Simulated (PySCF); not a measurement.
# Ag⁺: excitation energies in aug-cc-pVTZ-PP with ECP28

Aim: the excitation energy of silver from differences of total energies, at each level of theory, and how far each lands from the tabulated value where there is one.

Method: unrestricted determinants in a Gaussian basis, no spin-orbit coupling in the energies. Code: PySCF 2.14.0.

## (1) The system

| Property | Result |
| --- | --- |
| Element | silver (Z = 47) |
| Basis | aug-cc-pVTZ-PP with ECP28MDF |
| Hamiltonian | scalar relativity through the core potential |
| State 1 | Ag⁺: [Kr] 4d9 5s1, high-spin 3D determinant (an excited configuration) |
| State 2 | Ag⁺: [Kr] 4d9 5s1, 5s spin antiparallel (an excited configuration) |
| State 3 | Ag⁺: [Kr] 4d9 5p1, one real determinant (an excited configuration) |
| Needed too, but not shown | Ag⁺ [Kr] 4d10 (1S) |
| Methods | UHF, LDA, PBE, PBE0, r2SCAN, PW91, r2SCANh, BLYP, LC-wPBE, MP2 |
| Core shells frozen in the correlated runs | valence: 4s2 4p6 (for Ag⁺) |

The outer shells:

Ag+ [Kr] 4d9 5s1
```
[Kr] core
4d [↑↓][↑↓][↑↓][↑↓][↑ ]
5s [↑ ]
```

Ag+ [Kr] 4d9 5p1
```
[Kr] core
4d [↑↓][↑↓][↑↓][↑↓][↑ ]
5p [↑ ][  ][  ]
```

One driver process ran all states and methods and kept the integrals in memory. Each run is shown as a PySCF script that sums up its settings (the driver passes frozen orbitals as a list and adds second-order terms of double hybrids); the logs are those of the runs themselves. The driver starts from symmetry-adapted Hartree-Fock orbitals, holds the occupation by maximum overlap and uses a logarithmic radial grid for functionals, so a plain start would take other cycles.

The integrals over 88 functions and the set-up took 0.77 s of CPU time.

## (2) Ag⁺ [Kr] 4d9 5s1

Level: UHF.

The input, input.py:

```python
from pyscf import gto, scf, dft, mp, cc
import basis_set_exchange as bse
txt = bse.get_basis("aug-cc-pVTZ-PP", elements=["Ag"], fmt="nwchem", header=False)
cut = txt.index("\nECP")
mol = gto.M(atom="Ag 0 0 0", charge=1, spin=2, symmetry="D2h",
            basis=gto.basis.parse(txt[:cut]),
            ecp={"Ag": gto.basis.parse_ecp(txt[cut:])})
mf = scf.UHF(mol)
mf.irrep_nelec = {'Ag': (4, 2), 'B1g': (1, 1), 'B2g': (1, 1), 'B3g': (1, 1), 'B1u': (1, 1), 'B2u': (1, 1), 'B3u': (1, 1)}
mf.kernel()
```

Output:

```text
damping factor = 0
level_shift factor = 0
DIIS = <class 'pyscf.scf.diis.CDIIS'>
diis_start_cycle = 1
diis_space = 10
diis_damp = 0
SCF conv_tol = 1e-09
SCF conv_tol_grad = None
number electrons alpha = 10  beta = 8
cycle= 1 E= -145.662597221525  delta_E= -0.0066  |g|= 0.0308  |ddm|= 0.0433
cycle= 2 E= -145.662803115305  delta_E= -0.000206  |g|= 0.00649  |ddm|= 0.00869
cycle= 3 E= -145.66281670185  delta_E= -1.36e-05  |g|= 0.00105  |ddm|= 0.00364
cycle= 4 E= -145.662817631529  delta_E= -9.3e-07  |g|= 0.00054  |ddm|= 0.00119
cycle= 5 E= -145.662818004379  delta_E= -3.73e-07  |g|= 0.000208  |ddm|= 0.000908
cycle= 6 E= -145.662818094572  delta_E= -9.02e-08  |g|= 5.94e-05  |ddm|= 0.000586
cycle= 7 E= -145.662818102039  delta_E= -7.47e-09  |g|= 8.06e-06  |ddm|= 0.000199
cycle= 8 E= -145.662818102112  delta_E= -7.27e-11  |g|= 1.11e-06  |ddm|= 1.82e-05
converged SCF energy = -145.662818102112  <S^2> = 2.0022281  2S+1 = 3.001485
```

It used 1.3 s of CPU time after the integrals (shared host).

The occupied shells:

```
shell  electrons  mean orbital energy (eV)  spread (eV)  rms radius (bohr)
 4s α          1                   -132.81            0              0.980
 4s β          1                   -130.43            0              0.980
 4p α          3                   -90.390        1.849               1.08
 4p β          3                   -87.692        1.437               1.08
 4d α          5                   -27.024        2.151               1.44
 4d β          4                   -25.685        1.619               1.44
 5s α          1                   -15.501            0               3.02
```

⟨S²⟩ = 2.002, ⟨L²⟩ = 6.03.

Energies and moments cover only the electrons outside the core potential.

Level: LDA.

input.py differs from the last one in:

```diff
@@ -7,3 +7,3 @@
             ecp={"Ag": gto.basis.parse_ecp(txt[cut:])})
-mf = scf.UHF(mol)
+mf = dft.UKS(mol, xc="LDA,VWN")
 mf.irrep_nelec = {'Ag': (4, 2), 'B1g': (1, 1), 'B2g': (1, 1), 'B3g': (1, 1), 'B1u': (1, 1), 'B2u': (1, 1), 'B3u': (1, 1)}
```

Output:

```text
damping factor = 0
level_shift factor = 0
DIIS = <class 'pyscf.scf.diis.CDIIS'>
diis_start_cycle = 1
diis_space = 10
diis_damp = 0
SCF conv_tol = 1e-09
SCF conv_tol_grad = None
number electrons alpha = 10  beta = 8
XC functionals = LDA,VWN
    P. A. M. Dirac.,  Math. Proc. Cambridge Philos. Soc. 26, 376 (1930)
    F. Bloch.,  Z. Phys. 57, 545 (1929)
    S. H. Vosko, L. Wilk, and M. Nusair.,  Can. J. Phys. 58, 1200 (1980)
cycle= 1 E= -146.168116976176  delta_E= -0.00987  |g|= 0.168  |ddm|= 0.263
cycle= 2 E= -146.164134918885  delta_E= 0.00398  |g|= 0.218  |ddm|= 0.164
cycle= 3 E= -146.174939805725  delta_E= -0.0108  |g|= 0.00464  |ddm|= 0.0924
cycle= 4 E= -146.17494517311  delta_E= -5.37e-06  |g|= 0.000217  |ddm|= 0.00281
cycle= 5 E= -146.174945189871  delta_E= -1.68e-08  |g|= 6.23e-05  |ddm|= 0.000208
cycle= 6 E= -146.174945190949  delta_E= -1.08e-09  |g|= 2.23e-06  |ddm|= 3.35e-05
cycle= 7 E= -146.17494519095  delta_E= -1.71e-12  |g|= 2.67e-08  |ddm|= 1.49e-06
converged SCF energy = -146.17494519095  <S^2> = 2.0003092  2S+1 = 3.0002061
```

It used 0.98 s of CPU time after the integrals (shared host).

Level: PBE.

input.py differs from the last one in:

```diff
@@ -7,3 +7,3 @@
             ecp={"Ag": gto.basis.parse_ecp(txt[cut:])})
-mf = dft.UKS(mol, xc="LDA,VWN")
+mf = dft.UKS(mol, xc="PBE")
 mf.irrep_nelec = {'Ag': (4, 2), 'B1g': (1, 1), 'B2g': (1, 1), 'B3g': (1, 1), 'B1u': (1, 1), 'B2u': (1, 1), 'B3u': (1, 1)}
```

Output:

```text
damping factor = 0
level_shift factor = 0
DIIS = <class 'pyscf.scf.diis.CDIIS'>
diis_start_cycle = 1
diis_space = 10
diis_damp = 0
SCF conv_tol = 1e-09
SCF conv_tol_grad = None
number electrons alpha = 10  beta = 8
XC functionals = PBE
    J. P. Perdew, K. Burke, and M. Ernzerhof.,  Phys. Rev. Lett. 77, 3865 (1996)
    J. P. Perdew, K. Burke, and M. Ernzerhof.,  Phys. Rev. Lett. 78, 1396 (1997)
    J. P. Perdew, K. Burke, and M. Ernzerhof.,  Phys. Rev. Lett. 77, 3865 (1996)
    J. P. Perdew, K. Burke, and M. Ernzerhof.,  Phys. Rev. Lett. 78, 1396 (1997)
cycle= 1 E= -146.463262535582  delta_E= -0.011  |g|= 0.088  |ddm|= 0.213
cycle= 2 E= -146.46237015004  delta_E= 0.000892  |g|= 0.11  |ddm|= 0.0868
cycle= 3 E= -146.465198772904  delta_E= -0.00283  |g|= 0.00379  |ddm|= 0.048
cycle= 4 E= -146.465201455347  delta_E= -2.68e-06  |g|= 0.000235  |ddm|= 0.00197
cycle= 5 E= -146.465201473429  delta_E= -1.81e-08  |g|= 5.89e-05  |ddm|= 0.000199
cycle= 6 E= -146.465201474482  delta_E= -1.05e-09  |g|= 3.66e-06  |ddm|= 3.73e-05
cycle= 7 E= -146.465201474486  delta_E= -3.84e-12  |g|= 9.1e-08  |ddm|= 2.4e-06
converged SCF energy = -146.465201474486  <S^2> = 2.0006576  2S+1 = 3.0004383
```

It used 1.4 s of CPU time after the integrals (shared host).

Level: PBE0.

input.py differs from the last one in:

```diff
@@ -7,3 +7,3 @@
             ecp={"Ag": gto.basis.parse_ecp(txt[cut:])})
-mf = dft.UKS(mol, xc="PBE")
+mf = dft.UKS(mol, xc="PBE0")
 mf.irrep_nelec = {'Ag': (4, 2), 'B1g': (1, 1), 'B2g': (1, 1), 'B3g': (1, 1), 'B1u': (1, 1), 'B2u': (1, 1), 'B3u': (1, 1)}
```

Output:

```text
damping factor = 0
level_shift factor = 0
DIIS = <class 'pyscf.scf.diis.CDIIS'>
diis_start_cycle = 1
diis_space = 10
diis_damp = 0
SCF conv_tol = 1e-09
SCF conv_tol_grad = None
number electrons alpha = 10  beta = 8
XC functionals = PBE0
    C. Adamo and V. Barone.,  J. Chem. Phys. 110, 6158 (1999)
    M. Ernzerhof and G. E. Scuseria.,  J. Chem. Phys. 110, 5029 (1999)
cycle= 1 E= -146.453164863758  delta_E= -0.00808  |g|= 0.0475  |ddm|= 0.147
cycle= 2 E= -146.453296165502  delta_E= -0.000131  |g|= 0.0421  |ddm|= 0.044
cycle= 3 E= -146.453688408963  delta_E= -0.000392  |g|= 0.00386  |ddm|= 0.0199
cycle= 4 E= -146.45369160574  delta_E= -3.2e-06  |g|= 0.000281  |ddm|= 0.00213
cycle= 5 E= -146.453691659092  delta_E= -5.34e-08  |g|= 3.46e-05  |ddm|= 0.00049
cycle= 6 E= -146.4536916606  delta_E= -1.51e-09  |g|= 8.18e-06  |ddm|= 8.66e-05
cycle= 7 E= -146.453691660648  delta_E= -4.78e-11  |g|= 1.12e-06  |ddm|= 1.51e-05
converged SCF energy = -146.453691660648  <S^2> = 2.0008649  2S+1 = 3.0005765
```

CPU time 1.9 s on a shared host, the integrals not counted.

Level: r2SCAN.

input.py differs from the last one in:

```diff
@@ -7,3 +7,3 @@
             ecp={"Ag": gto.basis.parse_ecp(txt[cut:])})
-mf = dft.UKS(mol, xc="PBE0")
+mf = dft.UKS(mol, xc="R2SCAN")
 mf.irrep_nelec = {'Ag': (4, 2), 'B1g': (1, 1), 'B2g': (1, 1), 'B3g': (1, 1), 'B1u': (1, 1), 'B2u': (1, 1), 'B3u': (1, 1)}
```

Output:

```text
damping factor = 0
level_shift factor = 0
DIIS = <class 'pyscf.scf.diis.CDIIS'>
diis_start_cycle = 1
diis_space = 10
diis_damp = 0
SCF conv_tol = 1e-09
SCF conv_tol_grad = None
number electrons alpha = 10  beta = 8
XC functionals = R2SCAN
    J. W. Furness, A. D. Kaplan, J. Ning, J. P. Perdew, and J. Sun.,  J. Phys. Chem. Lett. 11, 8208-8215 (2020)
    J. W. Furness, A. D. Kaplan, J. Ning, J. P. Perdew, and J. Sun.,  J. Phys. Chem. Lett. 11, 9248-9248 (2020)
    J. W. Furness, A. D. Kaplan, J. Ning, J. P. Perdew, and J. Sun.,  J. Phys. Chem. Lett. 11, 8208-8215 (2020)
    J. W. Furness, A. D. Kaplan, J. Ning, J. P. Perdew, and J. Sun.,  J. Phys. Chem. Lett. 11, 9248-9248 (2020)
cycle= 1 E= -146.502833293815  delta_E= -0.0103  |g|= 0.0452  |ddm|= 0.16
cycle= 2 E= -146.502970415401  delta_E= -0.000137  |g|= 0.0449  |ddm|= 0.0505
cycle= 3 E= -146.503438200942  delta_E= -0.000468  |g|= 0.00484  |ddm|= 0.0208
cycle= 4 E= -146.503445231618  delta_E= -7.03e-06  |g|= 0.000599  |ddm|= 0.00426
cycle= 5 E= -146.50344569209  delta_E= -4.6e-07  |g|= 8.03e-05  |ddm|= 0.00183
cycle= 6 E= -146.503445694584  delta_E= -2.49e-09  |g|= 1.44e-05  |ddm|= 0.000101
cycle= 7 E= -146.503445694649  delta_E= -6.49e-11  |g|= 6.46e-07  |ddm|= 1.04e-05
converged SCF energy = -146.503445694649  <S^2> = 2.0016396  2S+1 = 3.0010929
```

CPU time 3.5 s on a shared host, the integrals not counted.

Level: PW91.

input.py differs from the last one in:

```diff
@@ -7,3 +7,3 @@
             ecp={"Ag": gto.basis.parse_ecp(txt[cut:])})
-mf = dft.UKS(mol, xc="R2SCAN")
+mf = dft.UKS(mol, xc="PW91,PW91")
 mf.irrep_nelec = {'Ag': (4, 2), 'B1g': (1, 1), 'B2g': (1, 1), 'B3g': (1, 1), 'B1u': (1, 1), 'B2u': (1, 1), 'B3u': (1, 1)}
```

Output:

```text
damping factor = 0
level_shift factor = 0
DIIS = <class 'pyscf.scf.diis.CDIIS'>
diis_start_cycle = 1
diis_space = 10
diis_damp = 0
SCF conv_tol = 1e-09
SCF conv_tol_grad = None
number electrons alpha = 10  beta = 8
XC functionals = PW91,PW91
    J. P. Perdew. In P. Ziesche and H. Eschrig, editors, Proceedings of the 75. WE-Heraeus-Seminar and 21st Annual International Symposium on Electronic Structure of Solids, 11. Berlin, 1991. Akademie Verlag.
    J. P. Perdew, J. A. Chevary, S. H. Vosko, K. A. Jackson, M. R. Pederson, D. J. Singh, and C. Fiolhais.,  Phys. Rev. B 46, 6671 (1992)
    J. P. Perdew, J. A. Chevary, S. H. Vosko, K. A. Jackson, M. R. Pederson, D. J. Singh, and C. Fiolhais.,  Phys. Rev. B 48, 4978 (1993)
    J. P. Perdew. In P. Ziesche and H. Eschrig, editors, Proceedings of the 75. WE-Heraeus-Seminar and 21st Annual International Symposium on Electronic Structure of Solids, 11. Berlin, 1991. Akademie Verlag.
    J. P. Perdew, J. A. Chevary, S. H. Vosko, K. A. Jackson, M. R. Pederson, D. J. Singh, and C. Fiolhais.,  Phys. Rev. B 46, 6671 (1992)
    J. P. Perdew, J. A. Chevary, S. H. Vosko, K. A. Jackson, M. R. Pederson, D. J. Singh, and C. Fiolhais.,  Phys. Rev. B 48, 4978 (1993)
cycle= 1 E= -146.528940554885  delta_E= -0.0117  |g|= 0.0838  |ddm|= 0.23
cycle= 2 E= -146.528131211816  delta_E= 0.000809  |g|= 0.106  |ddm|= 0.0822
cycle= 3 E= -146.530720613479  delta_E= -0.00259  |g|= 0.00382  |ddm|= 0.0457
cycle= 4 E= -146.530723359463  delta_E= -2.75e-06  |g|= 0.000272  |ddm|= 0.00204
cycle= 5 E= -146.530723382504  delta_E= -2.3e-08  |g|= 5.69e-05  |ddm|= 0.000207
cycle= 6 E= -146.530723383494  delta_E= -9.9e-10  |g|= 3.59e-06  |ddm|= 3.66e-05
converged SCF energy = -146.530723383494  <S^2> = 2.0007078  2S+1 = 3.0004719
```

It used 1.2 s of CPU time after the integrals (shared host).

Level: r2SCANh.

input.py differs from the last one in:

```diff
@@ -7,3 +7,3 @@
             ecp={"Ag": gto.basis.parse_ecp(txt[cut:])})
-mf = dft.UKS(mol, xc="PW91,PW91")
+mf = dft.UKS(mol, xc="HYB_MGGA_XC_R2SCANH")
 mf.irrep_nelec = {'Ag': (4, 2), 'B1g': (1, 1), 'B2g': (1, 1), 'B3g': (1, 1), 'B1u': (1, 1), 'B2u': (1, 1), 'B3u': (1, 1)}
```

Output:

```text
damping factor = 0
level_shift factor = 0
DIIS = <class 'pyscf.scf.diis.CDIIS'>
diis_start_cycle = 1
diis_space = 10
diis_damp = 0
SCF conv_tol = 1e-09
SCF conv_tol_grad = None
number electrons alpha = 10  beta = 8
XC functionals = HYB_MGGA_XC_R2SCANH
    M. Bursch, H. Neugebauer, S. Ehlert, and S. Grimme.,  J. Chem. Phys. 156, 134105 (2022)
cycle= 1 E= -146.489245083051  delta_E= -0.00923  |g|= 0.0386  |ddm|= 0.143
cycle= 2 E= -146.489456991067  delta_E= -0.000212  |g|= 0.0326  |ddm|= 0.043
cycle= 3 E= -146.489699690004  delta_E= -0.000243  |g|= 0.00512  |ddm|= 0.0158
cycle= 4 E= -146.489707870457  delta_E= -8.18e-06  |g|= 0.000608  |ddm|= 0.0045
cycle= 5 E= -146.489708386065  delta_E= -5.16e-07  |g|= 6.3e-05  |ddm|= 0.00184
cycle= 6 E= -146.489708389095  delta_E= -3.03e-09  |g|= 9.39e-06  |ddm|= 0.000134
cycle= 7 E= -146.489708389124  delta_E= -2.84e-11  |g|= 1.08e-06  |ddm|= 1.01e-05
converged SCF energy = -146.489708389124  <S^2> = 2.0015864  2S+1 = 3.0010574
```

It used 4.1 s of CPU time after the integrals (shared host).

Level: BLYP.

input.py differs from the last one in:

```diff
@@ -7,3 +7,3 @@
             ecp={"Ag": gto.basis.parse_ecp(txt[cut:])})
-mf = dft.UKS(mol, xc="HYB_MGGA_XC_R2SCANH")
+mf = dft.UKS(mol, xc="BLYP")
 mf.irrep_nelec = {'Ag': (4, 2), 'B1g': (1, 1), 'B2g': (1, 1), 'B3g': (1, 1), 'B1u': (1, 1), 'B2u': (1, 1), 'B3u': (1, 1)}
```

Output:

```text
damping factor = 0
level_shift factor = 0
DIIS = <class 'pyscf.scf.diis.CDIIS'>
diis_start_cycle = 1
diis_space = 10
diis_damp = 0
SCF conv_tol = 1e-09
SCF conv_tol_grad = None
number electrons alpha = 10  beta = 8
XC functionals = BLYP
    A. D. Becke.,  Phys. Rev. A 38, 3098 (1988)
    C. Lee, W. Yang, and R. G. Parr.,  Phys. Rev. B 37, 785 (1988)
    B. Miehlich, A. Savin, H. Stoll, and H. Preuss.,  Chem. Phys. Lett. 157, 200 (1989)
cycle= 1 E= -146.428253953417  delta_E= -0.0129  |g|= 0.0925  |ddm|= 0.261
cycle= 2 E= -146.427048351872  delta_E= 0.00121  |g|= 0.122  |ddm|= 0.0952
cycle= 3 E= -146.430563544728  delta_E= -0.00352  |g|= 0.00425  |ddm|= 0.0516
cycle= 4 E= -146.430567913829  delta_E= -4.37e-06  |g|= 0.000369  |ddm|= 0.00271
cycle= 5 E= -146.430567955105  delta_E= -4.13e-08  |g|= 5.11e-05  |ddm|= 0.000243
cycle= 6 E= -146.430567955895  delta_E= -7.9e-10  |g|= 1.96e-06  |ddm|= 3.07e-05
converged SCF energy = -146.430567955895  <S^2> = 2.0004177  2S+1 = 3.0002785
```

It used 1.2 s of CPU time after the integrals (shared host).

Level: LC-wPBE.

input.py differs from the last one in:

```diff
@@ -7,3 +7,3 @@
             ecp={"Ag": gto.basis.parse_ecp(txt[cut:])})
-mf = dft.UKS(mol, xc="BLYP")
+mf = dft.UKS(mol, xc="LC_WPBE")
 mf.irrep_nelec = {'Ag': (4, 2), 'B1g': (1, 1), 'B2g': (1, 1), 'B3g': (1, 1), 'B1u': (1, 1), 'B2u': (1, 1), 'B3u': (1, 1)}
```

Output:

```text
damping factor = 0
level_shift factor = 0
DIIS = <class 'pyscf.scf.diis.CDIIS'>
diis_start_cycle = 1
diis_space = 10
diis_damp = 0
SCF conv_tol = 1e-09
SCF conv_tol_grad = None
number electrons alpha = 10  beta = 8
XC functionals = LC_WPBE
    O. A. Vydrov and G. E. Scuseria.,  J. Chem. Phys. 125, 234109 (2006)
cycle= 1 E= -146.478140615287  delta_E= -0.00839  |g|= 0.0384  |ddm|= 0.165
cycle= 2 E= -146.478595987008  delta_E= -0.000455  |g|= 0.0215  |ddm|= 0.0426
cycle= 3 E= -146.478714672947  delta_E= -0.000119  |g|= 0.00542  |ddm|= 0.0128
cycle= 4 E= -146.478730907637  delta_E= -1.62e-05  |g|= 0.000788  |ddm|= 0.00703
cycle= 5 E= -146.478731994767  delta_E= -1.09e-06  |g|= 8.27e-05  |ddm|= 0.0023
cycle= 6 E= -146.478732005306  delta_E= -1.05e-08  |g|= 6.62e-06  |ddm|= 0.000215
cycle= 7 E= -146.478732005378  delta_E= -7.22e-11  |g|= 1.77e-06  |ddm|= 1.8e-05
converged SCF energy = -146.478732005378  <S^2> = 2.0007562  2S+1 = 3.0005041
```

CPU time 2.8 s on a shared host, the integrals not counted.

## (3) Ag⁺ [Kr] 4d9 5s1, continued

Level: MP2 (valence).

input.py: that of step 2 with these lines changed.

```diff
@@ -7,4 +7,5 @@
             ecp={"Ag": gto.basis.parse_ecp(txt[cut:])})
-mf = dft.UKS(mol, xc="LC_WPBE")
+mf = scf.UHF(mol)
 mf.irrep_nelec = {'Ag': (4, 2), 'B1g': (1, 1), 'B2g': (1, 1), 'B3g': (1, 1), 'B1u': (1, 1), 'B2u': (1, 1), 'B3u': (1, 1)}
 mf.kernel()
+mp.UMP2(mf, frozen=4).kernel()
```

This step left no log, only its results.

It used 0.43 s of CPU time after the integrals (shared host).

With 10 electrons correlated, the MP2 correlation energy is -0.33552 hartree (-0.12451 same spin, -0.21101 opposite spin); the SCS form gives -0.29471. Largest pairs of shells: 4d-4d -0.2924, 4d-5s -0.0431, 5s-5s 0.0000.

Radial density 4πr²ρ of Ag⁺ at UHF, the electrons outside the core potential:

```
r (bohr)   density  spin density
  0.0180  1.41e-05         0.000
  0.0304  3.54e-05         0.000
  0.0511  8.39e-05         0.000
  0.0859  0.000344         0.000
   0.144   0.00366         0.000
   0.243    0.0584         0.004
   0.409      1.37         0.075
   0.687      13.8         0.594
    1.16      14.5         0.823
    1.94      3.16         0.653
    3.27     0.454         0.319
    5.50    0.0261         0.025
    9.26  4.81e-05         0.000
```

[end of part 1 of 3]
